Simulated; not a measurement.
# SrSnP: the cost of one run

Computed with an electronic-structure code (DFT PBE, scalar-relativistic, plane waves, PAW, unless a step's input says otherwise).

### Step 1. The starting structure

Symmetry: P4/nmm, No. 129, tetragonal system. Conventional cell: a = 4.391 Å, b = 4.391 Å, c = 9.039 Å, α = 90.00°, β = 90.00°, γ = 90.00°. Around Sr (site symmetry 4mm) lie 5 P at 3.06 to 3.11 Å and 1 Sn at 3.49 Å. Sn (site symmetry 4mm) has 1 P at 2.48 Å as nearest neighbours. P (site symmetry 4mm) has 1 Sn at 2.48 Å and 5 Sr at 3.06 to 3.11 Å as nearest neighbours.

As a file:

```
Sr Sn P
1.0
     4.39097    0.00000    0.00000
     0.00000    4.39097    0.00000
     0.00000    0.00000    9.03854
Sr Sn P
2 2 2
Direct
  0.00000 0.50000 0.66620
  0.50000 0.00000 0.33380
  0.50000 0.00000 0.94734
  0.00000 0.50000 0.05266
  0.00000 0.50000 0.32736
  0.50000 0.00000 0.67264
```

An earlier run at PBE left this cell at 29.045 Å³/atom and 0.00 GPa (10×10×6 mesh).

### Step 2. Field gradients and densities at the nuclei

input.yaml

```yaml
crystal:
  lattice:
    - [4.3909747455, 0.0, 0.0]
    - [0.0, 4.3909747455, 0.0]
    - [0.0, 0.0, 9.0385411966]
  atoms:
    - { symbol: Sr, position: [0.0, 0.5, 0.666199794] }
    - { symbol: Sr, position: [0.5, 0.0, 0.333800206] }
    - { symbol: Sn, position: [0.5, 0.0, 0.9473373275] }
    - { symbol: Sn, position: [0.0, 0.5, 0.0526626725] }
    - { symbol: P, position: [0.0, 0.5, 0.3273607346] }
    - { symbol: P, position: [0.5, 0.0, 0.6726392654] }
basis:
  ecutwfc: 420
  ecutrho_ratio: 4
kpoints:
  mp_grid: { grid: [10, 10, 6] }
hamiltonian:
  xc: pbe
scf:
  occupations: { method: gaussian, width: 0.05 }
output:
  forces: true
  stress: true
  eigenvalues: true
  efg:
    contact_densities: true
    quadrupole_moments_barn: { Sn: -0.132, Sr: 0.305 }
```

Command:

```console
> dft run input.yaml --threads 4 --pin off --max-ram 10240MiB --backend cpu --events-out ev --progress --plain --runs-dir out
```

**Question.** How long does this run take on 4 threads of Intel Xeon Platinum 8375C at 2.90GHz (Ice Lake), shared host, and how much memory does it need?

About 7.2 s, with a peak of 0.79 GiB.
